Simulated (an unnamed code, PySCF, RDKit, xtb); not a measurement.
# C2NaS2: from the formula to a structure, part 2 of 2

Given the formula C2NaS2 (odd number of electrons) and nothing else, which arrangement of the atoms is the most stable in the gas at 298.15 K, and what are its properties?

xtb, the unnamed code and PySCF; isolated molecules. Earlier steps stand in the parts before.

### 11 c566 at CCSD(T)/def2-SVP

Contents of input.yaml:

```yaml
crystal:
  periodic: [false, false, false]
  atoms:
    - {symbol: C, position_ang: [-0.199006, -0.101234, -0.461138]}
    - {symbol: C, position_ang: [1.035336, -0.518427, -0.048165]}
    - {symbol: Na, position_ang: [0.229551, 0.405546, 1.966492]}
    - {symbol: S, position_ang: [-1.628045, 0.640249, -0.033184]}
    - {symbol: S, position_ang: [0.677534, -0.867304, -1.814714]}
basis:
  gaussian:
    orbitals: def2-SVP
magnetization:
  spin_polarized: true
  initial_magnetization: 1
correlation:
  method: ccsd_t
  frozen_orbitals: {Na: 1, S: 5, C: 1}
scf:
  omitted_lower_state_checks: [cluster_reference]
```

On the command line:

```
$ dft run input.yaml --threads 1 --pin off --max-ram 2610MiB --events-out events.jsonl --progress --plain --runs-dir runs
```

The log of the run, cut to the lines that bear on the results:

```text
Warning: RAYON_NUM_THREADS=1 ignored (pool sized by the plan → 1); use --threads N
Functional definition: HF
  name "HF"
[...]
743 factors; integrals over basis functions are off by at most 1.1e-3 eV
[...]
mean field -28087.66104084 eV, -1032.2025047505 hartree, gradient 1.7e-6 eV, S^2 0.772424; 2 other end points of the search recorded, 0 dependent functions left out
13 core orbitals not correlated: weight in the atoms' cores, before any rotation towards them, 1.000 or more for the frozen orbitals, at most 0.000 for the correlated occupied ones
reference -28087.66104084 eV, -1032.2025047505 hartree; 15, 14 occupied and 51, 52 virtual orbitals, 743 factors
second order -13.84698639 eV of doubles, -0.00000000 eV of singles
cycle   1  -13.85361258 eV  change   -6.6e-3 eV  update   1.2e-1
[...]
cycle  12  -14.44521090 eV  change   -2.6e-6 eV  update   1.9e-5
perturbative correction -0.74746804 eV, -0.0274689437 hartree
Total energy: -28102.85371978 eV, -1032.7608254036 hartree
Checks for a lower state left out: cluster_reference
```

It took 40 s on 1 thread of Intel Xeon at 2.50GHz (Skylake/Cascade Lake), shared host; peak memory 0.42 GiB.

### 12 The ranking

Energies in kcal/mol from c115a; G adds the thermal terms to the CCSD(T)/def2-SVP + MP2/def2-TZVPP - MP2/def2-SVP energy.

```
label                    SMILES     spin  r2SCAN-D4/def2-SVP, relaxed  HF/def2-SVP  MP2/def2-SVP  CCSD(T)/def2-SVP + MP2/def2-TZVPP - MP2/def2-SVP     G  share at equilibrium     T1
c115a  [S]1[C]2[C]3[S][Na]123 ‡  doublet                          0.0          0.0           0.0                                               0.0   0.0               100.0 %  0.017
 c566    [Na]1[S][C]2[S][C]12 ‡  doublet                         32.5         36.3          31.8                                              29.2  28.5               < 0.1 %  0.018
c362a    [C]1[C]2[S][S][Na]12 ‡  doublet                         43.4         40.1          48.4                                              34.4  33.1               < 0.1 %  0.032
```

‡ marks the bonded skeleton alone, with all bonds drawn single: no Lewis structure was assigned that passes a check against the bond lengths.

Lowest found: c115a, `[S]1[C]2[C]3[S][Na]123` ‡, a doublet of point group C2v. Bond lengths: C1–C2 1.264 Å, C1–Na3 2.434 Å, C2–Na3 2.434 Å, C1–S4 1.636 Å, C2–S5 1.636 Å. Angles: C1–C2–Na3 75.0°, C1–C2–S5 165.2°, Na3–C2–S5 90.3°, C2–C1–Na3 74.9°, C2–C1–S4 165.3°, Na3–C1–S4 90.4°, C1–Na3–C2 30.1°.

```xyz
5

C    -1.5623   -2.2279    1.4190
C    -0.6970   -3.1364    1.2623
Na   -1.8394   -2.9758   -0.8805
S    -2.7704   -1.1425    1.2221
S     0.2601   -4.3250    0.6725
```

‡ marks the bonded skeleton alone, with all bonds drawn single: no Lewis structure was assigned that passes a check against the bond lengths.

### 13 Density, orbitals and dipole (PBE0/def2-TZVPD)

Contents of input.yaml:

```yaml
crystal:
  periodic: [false, false, false]
  atoms:
    - {symbol: C, position_ang: [-1.562267, -2.227879, 1.418980]}
    - {symbol: C, position_ang: [-0.696995, -3.136388, 1.262315]}
    - {symbol: Na, position_ang: [-1.839366, -2.975832, -0.880503]}
    - {symbol: S, position_ang: [-2.770398, -1.142522, 1.222141]}
    - {symbol: S, position_ang: [0.260140, -4.324987, 0.672497]}
basis:
  gaussian:
    orbitals: def2-TZVPD
output: {forces: true, orbitals: {seedname: orbitals}}
magnetization:
  spin_polarized: true
  initial_magnetization: 1
hamiltonian:
  xc: {name: PBE0}
total_charge: 0
```

On the command line:

```
$ dft run input.yaml --threads 1 --pin off --max-ram 2610MiB --events-out events.jsonl --progress --plain --runs-dir runs
```

The log of the run, cut to the lines that bear on the results:

```text
Warning: RAYON_NUM_THREADS=1 ignored (pool sized by the plan → 1); use --threads N
Functional definition: PBE0
  name "PBE0"
[...]
1308 factors; their error is unknown
[...]
mean field -28149.03427764 eV, -1034.4579296027 hartree, gradient 1.2e-6 eV, S^2 0.759966; 2 other end points of the search recorded, 0 dependent functions left out
[...]
reference -28149.03432929 eV, -1034.4579315005 hartree; 28, 27 occupied and 173, 174 virtual orbitals, 1308 factors
Total energy: -28149.03432929 eV, -1034.4579315005 hartree
Atom 0 at    -1.562267    -2.227879     1.418980 Å, force     0.385230    -0.487570    -0.259366 eV/Å
Atom 1 at    -0.696995    -3.136388     1.262315 Å, force    -0.497910     0.439034    -0.100492 eV/Å
Atom 2 at    -1.839366    -2.975832    -0.880503 Å, force     0.023914     0.010124     0.074932 eV/Å
Atom 3 at    -2.770398    -1.142522     1.222141 Å, force     0.409281    -0.364213     0.075836 eV/Å
Atom 4 at     0.260140    -4.324987     0.672497 Å, force    -0.320516     0.402625     0.209090 eV/Å
Dipole moment:    -0.419921    -0.173487    -1.312947 e Å
```

Run time: 2.7 min. Hardware: 1 thread of Intel Xeon at 2.50GHz (Skylake/Cascade Lake), shared host; peak memory 0.93 GiB.

### 14 Frequencies after a tight-binding relaxation (GFN2-xTB)

Contents of start.xyz:

```xyz
5
c115a
C     -1.562267    -2.227879     1.418980
C     -0.696995    -3.136388     1.262315
Na    -1.839366    -2.975832    -0.880503
S     -2.770398    -1.142522     1.222141
S      0.260140    -4.324987     0.672497
```

On the command line:

```
$ xtb start.xyz --gfn 2 --ohess tight --uhf 1
```

The log of the run, cut to the lines that bear on the results:

```text
* xtb version 6.7.1
[...]
          :  # basis functions                  32          :
[...]
          :  # electrons                        21          :
[...]
          :  Hamiltonian                  GFN2-xTB          :
[...]
          :  net charge                          0          :
          :  unpaired electrons                  1          :
[...]
   *** convergence criteria satisfied after 14 iterations ***
[...]
   *** GEOMETRY OPTIMIZATION CONVERGED AFTER 5 ITERATIONS ***
[...]
   *** convergence criteria satisfied after 3 iterations ***
[...]
         ::                     SUMMARY                     ::
         :::::::::::::::::::::::::::::::::::::::::::::::::::::
         :: total energy             -10.944313211954 Eh    ::
         :: gradient norm              0.000085815031 Eh/a0 ::
         :: HOMO-LUMO gap              1.197141894168 eV    ::
         ::.................................................::
         :: SCC energy               -11.092002507733 Eh    ::
         :: -> isotropic ES            0.058163481022 Eh    ::
         :: -> anisotropic ES          0.000863389055 Eh    ::
         :: -> anisotropic XC          0.003823104947 Eh    ::
         :: -> dispersion             -0.003973289639 Eh    ::
         :: repulsion energy           0.147689295779 Eh    ::
         :: add. restraining           0.000000000000 Eh    ::
         :: total charge               0.000000000004 e     ::
         :::::::::::::::::::::::::::::::::::::::::::::::::::::
[...]
        11        1.1760           -0.3400827              -9.2541 (HOMO)
        12                         -0.2960882              -8.0570 (LUMO)
[...]
     #   Z          covCN         q      C6AA      α(0)
     1   6 C        2.689    -0.037    28.905     8.799
     2   6 C        2.689    -0.037    28.905     8.799
     3  11 Na       2.703     0.659    68.698    26.823
     4  16 S        1.627    -0.292   153.557    20.863
     5  16 S        1.627    -0.292   153.561    20.863
[...]
          | TOTAL ENERGY              -10.944313211957 Eh   |
          | TOTAL ENTHALPY            -10.925913523753 Eh   |
          | TOTAL FREE ENERGY         -10.965105324844 Eh   |
          | GRADIENT NORM               0.000085925615 Eh/α |
[...]
```

### 15 Electronic excitations (TD-CAM-B3LYP/def2-SVPD)

Contents of geometry.xyz:

```xyz
5

C     -1.562267    -2.227879     1.418980
C     -0.696995    -3.136388     1.262315
Na    -1.839366    -2.975832    -0.880503
S     -2.770398    -1.142522     1.222141
S      0.260140    -4.324987     0.672497
```

Contents of calc.py:

```python
from pyscf import gto, dft, tdscf

mol = gto.M(
    atom='geometry.xyz',
    max_memory=1860,
    charge=0,
    verbose=3,
    spin=1,
    basis='def2-svpd',
)

mf = dft.UKS(mol, xc='cam-b3lyp')
mf = mf.density_fit(auxbasis='def2-universal-jkfit')
mf.max_cycle = 100
mf.grids.level = 2
mf.kernel()
if not mf.converged:
    mf = mf.newton().run(mf.mo_coeff, mf.mo_occ)

energy = mf.e_tot
print('E = %.10f Eh' % energy)

td = mf.TDA()
td.nstates = 5
td.kernel()
td.analyze()
roots = td.e * 27.211386
osc = td.oscillator_strength()
print('state   eV      nm      f')
for i, (w, f) in enumerate(zip(roots, osc), 1):
    print('%3d %9.4f %8.1f %9.5f' % (i, w, 1239.842 / w, f))
```

On the command line:

```
$ OMP_NUM_THREADS=1 python calc.py
```

The log of the run:

```text
WARN: HOMO -0.227809826838457 >= LUMO -0.227809826838458

converged SCF energy = -1034.4828380561  <S^2> = 0.76508632  2S+1 = 2.0150298
E = -1034.4828380561 Eh
```

The run was cut off at its time limit.

### 16 The cation at the same geometry (PBE0/def2-TZVPD)

Changes to input.yaml since step 13:

```diff
@@ -9,10 +9,4 @@
 basis:
-  gaussian:
-    orbitals: def2-TZVPD
-output: {forces: true, orbitals: {seedname: orbitals}}
-magnetization:
-  spin_polarized: true
-  initial_magnetization: 1
-hamiltonian:
-  xc: {name: PBE0}
-total_charge: 0
+  gaussian: {orbitals: def2-TZVPD}
+hamiltonian: {xc: {name: PBE0}}
+total_charge: 1
```

On the command line:

```
$ dft run input.yaml --threads 1 --pin off --max-ram 2610MiB --events-out events.jsonl --progress --plain --runs-dir runs
```

The log of the run:

```text
Warning: RAYON_NUM_THREADS=1 ignored (pool sized by the plan → 1); use --threads N
Functional definition: PBE0
  name "PBE0"
  parameter a = 0.25
  parameter kappa = 0.804
  parameter beta = 0.06672455060314922
  exchange = (1 - a)*pbe_x(kappa = kappa, mu = beta*pi^2/3) + a*exact_x
  correlation = pbe_c(beta = beta)
1308 factors; their error is unknown
mean field evaluation 1: about -28120.4396 eV, gradient 9.3e1 eV
mean field evaluation 2: about -28008.7168 eV, gradient 1.7e2 eV
mean field evaluation 4: about -28141.0505 eV, gradient 8.4e0 eV
mean field evaluation 8: about -28141.2025 eV, gradient 1.2e-1 eV
mean field evaluation 16: about -28141.2910 eV, gradient 5.9e-4 eV
mean field evaluation 32: about -28141.2910 eV, gradient 1.5e-5 eV
mean field -28141.29100987 eV, -1034.1733697607 hartree, gradient 1.5e-5 eV, S^2 0.000000; 2 other end points of the search recorded, 0 dependent functions left out
reference -28141.29105441 eV, -1034.1733713975 hartree; 27, 27 occupied and 174, 174 virtual orbitals, 1308 factors
Total energy: -28141.29105441 eV, -1034.1733713975 hartree
```

Wall time 36 s (1 thread of Intel Xeon at 2.50GHz (Skylake/Cascade Lake), shared host); peak memory 0.68 GiB.

Difference from the parent: 7.74 eV. Only this spin of the product was run; a higher spin can lie lower.

### 17 The anion at the same geometry (PBE0/def2-TZVPD)

Changes to input.yaml since step 16:

```diff
@@ -9,4 +9,8 @@
 basis:
-  gaussian: {orbitals: def2-TZVPD}
-hamiltonian: {xc: {name: PBE0}}
-total_charge: 1
+  gaussian:
+    orbitals: def2-TZVPD
+total_charge: -1
+hamiltonian:
+  xc: pbe0
+scf:
+  lower_state_search: "off"
```

On the command line:

```
$ dft run input.yaml --threads 1 --pin off --max-ram 2610MiB --events-out events.jsonl --progress --plain --runs-dir runs
```

The log of the run, cut to the lines that bear on the results:

```text
Warning: RAYON_NUM_THREADS=1 ignored (pool sized by the plan → 1); use --threads N
Functional definition: PBE0
  name "PBE0"
[...]
1308 factors; their error is unknown
[...]
mean field -28150.61903913 eV, -1034.5161685132 hartree, gradient 6.3e-6 eV, S^2 0.000000; 0 other end points of the search recorded, 0 dependent functions left out
reference -28150.61907850 eV, -1034.5161699598 hartree; 28, 28 occupied and 173, 173 virtual orbitals, 1308 factors
Total energy: -28150.61907850 eV, -1034.5161699598 hartree
Checks for a lower state left out: stability, starts, cluster_reference, orbital_swaps, neighbouring_geometries, increment
```

Wall time 9.9 s (1 thread of Intel Xeon at 2.50GHz (Skylake/Cascade Lake), shared host); peak memory 0.47 GiB.

Parent less the species with the added electron: 1.58 eV.

### 18 The quartet at the same geometry (PBE0/def2-TZVPD)

Changes to input.yaml since step 17:

```diff
@@ -9,8 +9,4 @@
 basis:
-  gaussian:
-    orbitals: def2-TZVPD
-total_charge: -1
-hamiltonian:
-  xc: pbe0
-scf:
-  lower_state_search: "off"
+  gaussian: {orbitals: def2-TZVPD}
+magnetization: {spin_polarized: true, initial_magnetization: 3}
+hamiltonian: {xc: pbe0}
```

On the command line:

```
$ dft run input.yaml --threads 1 --pin off --max-ram 2610MiB --events-out events.jsonl --progress --plain --runs-dir runs
```

The log of the run:

```text
Warning: RAYON_NUM_THREADS=1 ignored (pool sized by the plan → 1); use --threads N
Functional definition: PBE0
  name "PBE0"
  parameter a = 0.25
  parameter kappa = 0.804
  parameter beta = 0.06672455060314922
  exchange = (1 - a)*pbe_x(kappa = kappa, mu = beta*pi^2/3) + a*exact_x
  correlation = pbe_c(beta = beta)
1308 factors; their error is unknown
mean field evaluation 1: about -28132.1303 eV, gradient 5.2e1 eV
mean field evaluation 2: about -28026.7819 eV, gradient 1.1e2 eV
mean field evaluation 4: about -28145.4712 eV, gradient 4.6e0 eV
mean field evaluation 8: about -28145.6800 eV, gradient 1.5e0 eV
mean field evaluation 16: about -28146.1164 eV, gradient 1.0e-1 eV
mean field evaluation 32: about -28146.1179 eV, gradient 8.2e-6 eV
mean field -28146.11785541 eV, -1034.3507530624 hartree, gradient 8.2e-6 eV, S^2 3.775324; 8 other end points of the search recorded, 0 dependent functions left out
reference -28146.11790417 eV, -1034.3507548544 hartree; 29, 26 occupied and 172, 175 virtual orbitals, 1308 factors
Total energy: -28146.11790417 eV, -1034.3507548544 hartree
```

It took 5 min on 1 thread of Intel Xeon at 2.50GHz (Skylake/Cascade Lake), shared host; peak memory 0.95 GiB.

It lies 2.92 eV above the doublet.

### 19 Stability of the SCF solution (PBE0/def2-SVP)

Contents of run.py:

```python
from pyscf import gto, dft

mol = gto.M(
    atom=[
    ('C', (-1.562267, -2.227879, 1.418980)),
    ('C', (-0.696995, -3.136388, 1.262315)),
    ('Na', (-1.839366, -2.975832, -0.880503)),
    ('S', (-2.770398, -1.142522, 1.222141)),
    ('S', (0.260140, -4.324987, 0.672497)),
],
    spin=1,
    verbose=3,
    basis='def2-svp',
    max_memory=1860,
)

calc0 = dft.UKS(mol, xc='pbe0')
calc0 = calc0.density_fit(auxbasis='def2-universal-jkfit')
calc0.grids.level = 3
calc0.max_cycle = 100
calc0.kernel()
if not calc0.converged:
    calc0 = calc0.newton().run(calc0.mo_coeff, calc0.mo_occ)

e_tot = calc0.e_tot
print('Final energy', e_tot)
mo_i, mo_e, stable_i, stable_e = calc0.stability(internal=True, external=True, return_status=True)
print('stable: internal', stable_i, 'external', stable_e)
```

On the command line:

```
$ OMP_NUM_THREADS=1 python run.py
```

The log of the run:

```text
WARN: HOMO -0.232334864335528 >= LUMO -0.232334864335528

converged SCF energy = -1034.03800628361  <S^2> = 0.75760181  2S+1 = 2.0075874
Final energy -1034.0380062836105
<class 'pyscf.df.df_jk.DFUKS'> wavefunction is stable in the internal stability analysis
<class 'pyscf.df.df_jk.DFUKS'> wavefunction is stable in the real -> complex stability analysis
<class 'pyscf.df.df_jk.DFUKS'> wavefunction has an UHF/UKS -> GHF/GKS instability
stable: internal True external False
```

The stability test raises a flag; for an open shell a flag towards a general spinor solution can be the free rotation of the spin.

### 20 Results

The summary covers parts 1 to 2.

```
                                                     quantity                                                                    value
                                       lowest structure found                                   [S]1[C]2[C]3[S][Na]123 ‡, doublet, C2v
                                                next finalist               [Na]1[S][C]2[S][C]12 ‡, doublet, 28.5 kcal/mol higher in G
                    share at equilibrium, among the finalists                                                                  100.0 %
                                                       funnel  63 starts, 18 minima at GFN2-xTB, 4 screening runs, 3 relaxed, 3 ranked
harmonic wavenumbers, lowest and highest (r2SCAN-D4/def2-SVP)                                                         95 and 2023 cm⁻¹
                          rotational constants, same geometry                                            0.2121, 0.05203, 0.04178 cm⁻¹
                              dipole moment (PBE0/def2-TZVPD)                                                                   6.67 D
         HOMO energy (highest over α and β) (PBE0/def2-TZVPD)                                                                 -5.35 eV
          LUMO energy (lowest over α and β) (PBE0/def2-TZVPD)                                                                 -3.27 eV
           vertical ionisation energy (to the singlet cation)                                                                  7.74 eV
                                   vertical electron affinity                                                                  1.58 eV
                                vertical quartet less doublet                                                                 +2.92 eV
```

The lowest structure found is `[S]1[C]2[C]3[S][Na]123` ‡. The margin of 28.5 kcal/mol over the next finalist is beyond the usual error of the last level; it says nothing of structures that weren't ranked. r2SCAN-D4/def2-SVP, relaxed, HF/def2-SVP and MP2/def2-SVP already put its bonding pattern lowest among the structures in one piece. The stability test raises a flag; for an open shell a flag towards a general spinor solution can be the free rotation of the spin. Lowest found is not proven lowest: the search is finite, and each finalist counts with one conformer.

‡ marks the bonded skeleton alone, with all bonds drawn single: no Lewis structure was assigned that passes a check against the bond lengths.
